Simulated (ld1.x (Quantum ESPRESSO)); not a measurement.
# Pseudopotential generation for promethium: PAW, PBE

Aim: build the potential from the settings below, then test how well it stands in for the atom: other configurations, scattering, ghost states and the plane-wave cutoff that it needs.

Program: ld1.x (Quantum ESPRESSO) 7.5. Reference atom: PBE, scalar-relativistic, spherical and spin-unpolarised. All values are calculated.

### 1 Starting point

The settings as typed:

| Quantity | Value |
| --- | --- |
| element | promethium (Pm, Z = 61) |
| type | PAW |
| frozen core | [Kr] 4d10 |
| valence charge | 15 |
| reference configuration | 4f5 5s2 5p6 5d0 6s1.5 6p0 (charge +0.5) |
| partial waves | 5s (bound): rcut 1.85, rcutus 1.95 bohr; 6s (bound): rcut 1.85, rcutus 1.95 bohr; 5p (bound): rcut 2.25, rcutus 3.05 bohr; 6p (bound, empty): rcut 2.25, rcutus 3.05 bohr; 5d (bound, empty): rcut 2.10, rcutus 2.90 bohr; 5d channel at 4.05 Ry: rcut 2.10, rcutus 2.90 bohr; 4f (bound): rcut 0.75, rcutus 0.80 bohr; 4f channel at 1.35 Ry: rcut 0.75, rcutus 0.80 bohr |
| local potential | all-electron potential smoothed inside 1.55 bohr (lloc = -1) |
| core correction | Bessel-smoothed model core inside 0.65 bohr |
| augmentation charge | BG, radius 0.85 bohr |

### 2 The generation run

File Pm.in:

```
 &input
   title='Pm', zed=61., rel=1, dft='PBE', iswitch=3,
   config='[Xe] 4f5 5d0 6s1.5 6p0',
   nld=4, rlderiv=3.30, eminld=-5.0, emaxld=5.0, deld=0.02
 /
 &inputp
   pseudotype=3, lpaw=.true., tm=.true., lloc=-1, rcloc=1.55,
   nlcc=.true., new_core_ps=.true., rcore=0.65,
   which_augfun='BG', rmatch_augfun=0.85,
   file_pseudopw='Pm.UPF', file_wfcaegen='ae.wfc', file_wfcncgen='nc.wfc', file_beta='beta', file_chi='chi', file_wfcusgen='us.wfc'
 /
8
5S  1  0   2.00   0.00  1.85  1.95  0.0
6S  2  0   1.50   0.00  1.85  1.95  0.0
5P  2  1   6.00   0.00  2.25  3.05  0.0
6P  3  1   0.00   0.00  2.25  3.05  0.0
5D  3  2   0.00   0.00  2.10  2.90  0.0
5D  3  2   0.00   4.05  2.10  2.90  0.0
4F  4  3   5.00   0.00  0.75  0.80  0.0
4F  4  3   0.00   1.35  0.75  0.80  0.0
 &test
   configts(1)='4f5 5s2 5p6 5d0 6s1.5 6p0'
 /
```

Run with:

```console
$ ld1.x < Pm.in > Pm.out
```

The output, Pm.out (without the banner and most projector matrices):

```text
     Program LD1 v.7.5
     --------------------------- All-electron run ----------------------------

     Pm
     scalar relativistic calculation

     atomic number is 61.00
     dft =PBE   lsd =0 sic =0 latt =0  beta=0.20 tr2=1.0E-14
     Exchange-correlation= PBE
                           (   1   4   3   4   0   0   0)
     mesh =1259 r(mesh) = 100.89962 a.u. xmin = -7.00 dx = 0.01250
     1 Ry =  13.60569312 eV, c = 137.03599908

     n l     nl                  e(Ry)          e(Ha)          e(eV)
     1 0     1S 1( 2.00)     -3309.4514     -1654.7257    -45027.3796
     2 0     2S 1( 2.00)      -538.2476      -269.1238     -7323.2320
     2 1     2P 1( 6.00)      -480.6653      -240.3326     -6539.7844
     3 0     3S 1( 2.00)      -117.5366       -58.7683     -1599.1668
     3 1     3P 1( 6.00)       -99.4587       -49.7294     -1353.2050
     4 0     4S 1( 2.00)       -23.5370       -11.7685      -320.2373
     4 1     4P 1( 6.00)       -17.6061        -8.8030      -239.5428
     3 2     3D 1(10.00)       -74.6933       -37.3466     -1016.2540
     5 0     5S 1( 2.00)        -3.2898        -1.6449       -44.7597
     5 1     5P 1( 6.00)        -1.8783        -0.9392       -25.5558
     4 2     4D 1(10.00)        -9.2320        -4.6160      -125.6074
     4 3     4F 1( 5.00)        -0.3681        -0.1840        -5.0081
     5 2     5D 1( 0.00)        -0.3241        -0.1620        -4.4091
     6 0     6S 1( 1.50)        -0.4300        -0.2150        -5.8503
     6 1     6P 1( 0.00)        -0.2327        -0.1163        -3.1656

     final scf error:  2.0E-15 reached in  32 iterations

     Etot =  -20040.967306 Ry,  -10020.483653 Ha, -272671.251051 eV

     Ekin =   21377.155360 Ry,   10688.577680 Ha,  290851.015666 eV
     Encl =  -48718.607645 Ry,  -24359.303822 Ha, -662850.424996 eV
     Eh   =    7757.609446 Ry,    3878.804723 Ha,  105547.653490 eV
     Exc  =    -457.124467 Ry,    -228.562233 Ha,   -6219.495211 eV

     normalization and overlap integrals

     s(1S/1S) =  1.000000  <r> =   0.0232  <r2> =    0.0007  r(max) =   0.0148
     s(2S/2S) =  1.000000  <r> =   0.0990  <r2> =    0.0116  r(max) =   0.0843
     s(2P/2P) =  1.000000  <r> =   0.0871  <r2> =    0.0093  r(max) =   0.0673
     s(3S/3S) =  1.000000  <r> =   0.2605  <r2> =    0.0775  r(max) =   0.2379
     s(3P/3P) =  1.000000  <r> =   0.2588  <r2> =    0.0776  r(max) =   0.2350
     s(4S/4S) =  1.000000  <r> =   0.5929  <r2> =    0.3966  r(max) =   0.5497
     s(4P/4P) =  1.000000  <r> =   0.6278  <r2> =    0.4482  r(max) =   0.5779
     s(3D/3D) =  1.000000  <r> =   0.2362  <r2> =    0.0657  r(max) =   0.1924
     s(5S/5S) =  1.000000  <r> =   1.4404  <r2> =    2.3347  r(max) =   1.2861
     s(5P/5P) =  1.000000  <r> =   1.6921  <r2> =    3.2558  r(max) =   1.4574
     s(4D/4D) =  1.000000  <r> =   0.6883  <r2> =    0.5499  r(max) =   0.6000
     s(4F/4F) =  1.000000  <r> =   1.0604  <r2> =    1.5800  r(max) =   0.6387
     s(5D/5D) =  1.000000  <r> =   3.0428  <r2> =   11.2716  r(max) =   2.1741
     s(6S/6S) =  1.000000  <r> =   4.1522  <r2> =   19.4488  r(max) =   3.6296
     s(6P/6P) =  1.000000  <r> =   5.4526  <r2> =   33.6319  r(max) =   4.6605

     ------------------------ End of All-electron run ------------------------

     --------------------- Generating PAW atomic setup --------------------

      Generating local potential from pseudized AE potential:
      Matching radius rcloc =   1.5500

      Local pseudo, rcloc= 1.551 Estimated cut-off energy=    10.24 Ry

      Computing core charge for nlcc:

       r > 0.65 : true rho core
      Core charge pseudized with two Bessel functions
      Integrated core pseudo-charge :  23.78
      Wfc-us  5S rcutus= 1.943  Estimated cut-off energy=    13.91 Ry
      Wfc-us  6S rcutus= 1.943  Estimated cut-off energy=    25.60 Ry
      Wfc-us  5P rcutus= 3.047  Estimated cut-off energy=     9.41 Ry
      Wfc-us  6P rcutus= 3.047  Estimated cut-off energy=    17.67 Ry
      Wfc-us  5D rcutus= 2.898  Estimated cut-off energy=    13.52 Ry
      Wfc-us  5D rcutus= 2.898  Estimated cut-off energy=    14.79 Ry
      Wfc-us  4F rcutus= 0.810  Estimated cut-off energy=   234.98 Ry
      Wfc-us  4F rcutus= 0.810  Estimated cut-off energy=   240.67 Ry

     Required augmentation: BG   radius:    0.850000
     Message from routine us2paw:
     WARNING: using Bloechl style augmentation functions is not a good idea, as analytical overlap are not implemented in pwscf: use BESSEL or GAUSS instead.
     Message from routine us2paw:
     WARNING: using Bloechl style augmentation functions is not a good idea, as analytical overlap are not implemented in pwscf: use BESSEL or GAUSS instead.
     Message from routine us2paw:
     WARNING: using Bloechl style augmentation functions is not a good idea, as analytical overlap are not implemented in pwscf: use BESSEL or GAUSS instead.
     Message from routine us2paw:
     WARNING: using Bloechl style augmentation functions is not a good idea, as analytical overlap are not implemented in pwscf: use BESSEL or GAUSS instead.
     [... 1 repeated line left out ...]
     WARNING: using Bloechl style augmentation functions is not a good idea, as analytical overlap are not implemented in pwscf: use BESSEL or GAUSS instead.
     [... 1 repeated line left out ...]
     WARNING: using Bloechl style augmentation functions is not a good idea, as analytical overlap are not implemented in pwscf: use BESSEL or GAUSS instead.
     [... 1 repeated line left out ...]
     WARNING: using Bloechl style augmentation functions is not a good idea, as analytical overlap are not implemented in pwscf: use BESSEL or GAUSS instead.
     [... 1 repeated line left out ...]
     WARNING: using Bloechl style augmentation functions is not a good idea, as analytical overlap are not implemented in pwscf: use BESSEL or GAUSS instead.
     [... 1 repeated line left out ...]
     WARNING: using Bloechl style augmentation functions is not a good idea, as analytical overlap are not implemented in pwscf: use BESSEL or GAUSS instead.
     [... 1 repeated line left out ...]
     WARNING: using Bloechl style augmentation functions is not a good idea, as analytical overlap are not implemented in pwscf: use BESSEL or GAUSS instead.
     [... 1 repeated line left out ...]
     WARNING: using Bloechl style augmentation functions is not a good idea, as analytical overlap are not implemented in pwscf: use BESSEL or GAUSS instead.
     [... 1 repeated line left out ...]
     WARNING: using Bloechl style augmentation functions is not a good idea, as analytical overlap are not implemented in pwscf: use BESSEL or GAUSS instead.
     [... 1 repeated line left out ...]
     WARNING: using Bloechl style augmentation functions is not a good idea, as analytical overlap are not implemented in pwscf: use BESSEL or GAUSS instead.
     [... 1 repeated line left out ...]
     WARNING: using Bloechl style augmentation functions is not a good idea, as analytical overlap are not implemented in pwscf: use BESSEL or GAUSS instead.
     [... 1 repeated line left out ...]
     WARNING: using Bloechl style augmentation functions is not a good idea, as analytical overlap are not implemented in pwscf: use BESSEL or GAUSS instead.
     [... 1 repeated line left out ...]
     WARNING: using Bloechl style augmentation functions is not a good idea, as analytical overlap are not implemented in pwscf: use BESSEL or GAUSS instead.
     [... 1 repeated line left out ...]
     WARNING: using Bloechl style augmentation functions is not a good idea, as analytical overlap are not implemented in pwscf: use BESSEL or GAUSS instead.
     [... 1 repeated line left out ...]
     WARNING: using Bloechl style augmentation functions is not a good idea, as analytical overlap are not implemented in pwscf: use BESSEL or GAUSS instead.
     [... 1 repeated line left out ...]
     WARNING: using Bloechl style augmentation functions is not a good idea, as analytical overlap are not implemented in pwscf: use BESSEL or GAUSS instead.
     [... 1 repeated line left out ...]
     WARNING: using Bloechl style augmentation functions is not a good idea, as analytical overlap are not implemented in pwscf: use BESSEL or GAUSS instead.
     [... 1 repeated line left out ...]
     WARNING: using Bloechl style augmentation functions is not a good idea, as analytical overlap are not implemented in pwscf: use BESSEL or GAUSS instead.
     [... 1 repeated line left out ...]
     WARNING: using Bloechl style augmentation functions is not a good idea, as analytical overlap are not implemented in pwscf: use BESSEL or GAUSS instead.
     [... 1 repeated line left out ...]
     WARNING: using Bloechl style augmentation functions is not a good idea, as analytical overlap are not implemented in pwscf: use BESSEL or GAUSS instead.
     [... 1 repeated line left out ...]
     WARNING: using Bloechl style augmentation functions is not a good idea, as analytical overlap are not implemented in pwscf: use BESSEL or GAUSS instead.
     [... 1 repeated line left out ...]
     WARNING: using Bloechl style augmentation functions is not a good idea, as analytical overlap are not implemented in pwscf: use BESSEL or GAUSS instead.
     [... 1 repeated line left out ...]
     WARNING: using Bloechl style augmentation functions is not a good idea, as analytical overlap are not implemented in pwscf: use BESSEL or GAUSS instead.
     [... 1 repeated line left out ...]
     WARNING: using Bloechl style augmentation functions is not a good idea, as analytical overlap are not implemented in pwscf: use BESSEL or GAUSS instead.
     [... 1 repeated line left out ...]
     WARNING: using Bloechl style augmentation functions is not a good idea, as analytical overlap are not implemented in pwscf: use BESSEL or GAUSS instead.
     [... 1 repeated line left out ...]
     WARNING: using Bloechl style augmentation functions is not a good idea, as analytical overlap are not implemented in pwscf: use BESSEL or GAUSS instead.
     Gaussians generated with zeta:    45.761246

     Estimated PAW energy = -568.715397 Ryd

     The PAW screened D coefficients
    12.62156     4.09408     0.00000     0.00000     0.00000     0.00000
     0.00000     0.00000
     4.09408     1.35026     0.00000     0.00000     0.00000     0.00000
     0.00000     0.00000
     0.00000     0.00000    -0.04354     1.48615     0.00000     0.00000
     0.00000     0.00000
     0.00000     0.00000     1.48615     1.54779     0.00000     0.00000
     0.00000     0.00000
     0.00000     0.00000     0.00000     0.00000     0.14809     0.09208
     0.00000     0.00000
     0.00000     0.00000     0.00000     0.00000     0.09208     0.56465
     0.00000     0.00000
     0.00000     0.00000     0.00000     0.00000     0.00000     0.00000
    -9.90977    -7.36577
     0.00000     0.00000     0.00000     0.00000     0.00000     0.00000
    -7.36577    -5.49712

     The PAW descreened D coefficients (US)
   -10.11518    -3.21099     0.00000     0.00000     0.00000     0.00000
     0.00000     0.00000
    -3.21099    -1.05649     0.00000     0.00000     0.00000     0.00000
     0.00000     0.00000
     0.00000     0.00000    12.21277    -5.72232     0.00000     0.00000
     0.00000     0.00000
     0.00000     0.00000    -5.72232    -8.55589     0.00000     0.00000
     0.00000     0.00000
     0.00000     0.00000     0.00000     0.00000     1.68712     4.39973
     0.00000     0.00000
     0.00000     0.00000     0.00000     0.00000     4.39973     3.76964
     0.00000     0.00000
     0.00000     0.00000     0.00000     0.00000     0.00000     0.00000
    -5.73562    -4.16223
     0.00000     0.00000     0.00000     0.00000     0.00000     0.00000
    -4.16223    -2.92578

     ------------------- End of pseudopotential generation -------------------

     [... the all-electron block is printed once more ...]


     Computing logarithmic derivative in   3.30487
     Computing logarithmic derivative in   3.30487
     Computing the partial wave expansion
     R is outside the sphere for l=    0 j= 0.00
     R is outside the sphere for l=    0 j= 0.00
     R is outside the sphere for l=    1 j= 0.00
     R is outside the sphere for l=    1 j= 0.00
     R is outside the sphere for l=    2 j= 0.00
     R is outside the sphere for l=    2 j= 0.00
     R is outside the sphere for l=    3 j= 0.00
     R is outside the sphere for l=    3 j= 0.00

     ---------------------- Testing the pseudopotential ----------------------

     Pm
     scalar relativistic calculation

     atomic number is 61.00   valence charge is 15.00
     dft = SLA  PW   PBX  PBC   lsd =0 sic =0 latt =0  beta=0.20 tr2=1.0E-14
     mesh =1259 r(mesh) = 100.89962 xmin = -7.00 dx = 0.01250

     n l     nl             e AE (Ry)        e PS (Ry)    De AE-PS (Ry)
     4 3     4F   1( 5.00)       -0.36809       -0.36812        0.00003
     1 0     5S   1( 2.00)       -3.28977       -3.28980        0.00002
     2 1     5P   1( 6.00)       -1.87832       -1.87834        0.00002
     3 2     5D   1( 0.00)       -0.32406       -0.32407        0.00001
     2 0     6S   1( 1.50)       -0.42999       -0.42999        0.00000
     3 1     6P   1( 0.00)       -0.23267       -0.23268        0.00001

     eps = 3.2E-15  iter = 22

     Etot =  -20040.967306 Ry,  -10020.483653 Ha, -272671.251051 eV
     Etotps =  -568.715385 Ry,    -284.357692 Ha,   -7737.767000 eV

     Ekin =     265.756536 Ry,     132.878268 Ha,    3615.801872 eV
     Encl =    -497.763443 Ry,    -248.881722 Ha,   -6772.416658 eV
     Ehrt =     120.415888 Ry,      60.207944 Ha,    1638.341616 eV
     Ecxc =    -457.124365 Ry,    -228.562183 Ha,   -6219.493830 eV
     (Ecc =     -77.001628 Ry,     -38.500814 Ha,   -1047.660520 eV)

     ---------------------- End of pseudopotential test ----------------------
```

Wall time 1.9 s (1 thread of Neoverse-V2, shared host). (Generation and the later configuration tests together.)

All-electron and pseudo partial waves u(r) = r·R(r), from the program's wave files:

```csv
r (bohr),4f AE,4f PS
0.152,0.1610,0.0220
0.305,0.5922,0.2496
0.458,0.8856,0.6931
0.610,0.9794,0.9627
0.762,0.9531,0.9537
0.915,0.8749,0.8749
1.068,0.7822,0.7822
1.220,0.6918,0.6918
1.372,0.6088,0.6088
1.525,0.5340,0.5340
1.678,0.4682,0.4682
1.830,0.4112,0.4112
1.982,0.3616,0.3616
2.135,0.3184,0.3184
2.288,0.2811,0.2811
2.440,0.2490,0.2490
2.592,0.2212,0.2212
2.745,0.1970,0.1970
2.898,0.1758,0.1758
3.050,0.1576,0.1576
3.202,0.1415,0.1415
3.355,0.1274,0.1274
3.508,0.1150,0.1150
3.660,0.1040,0.1040
3.812,0.0943,0.0943
3.965,0.0856,0.0856
```

[end of part 1 of 2]
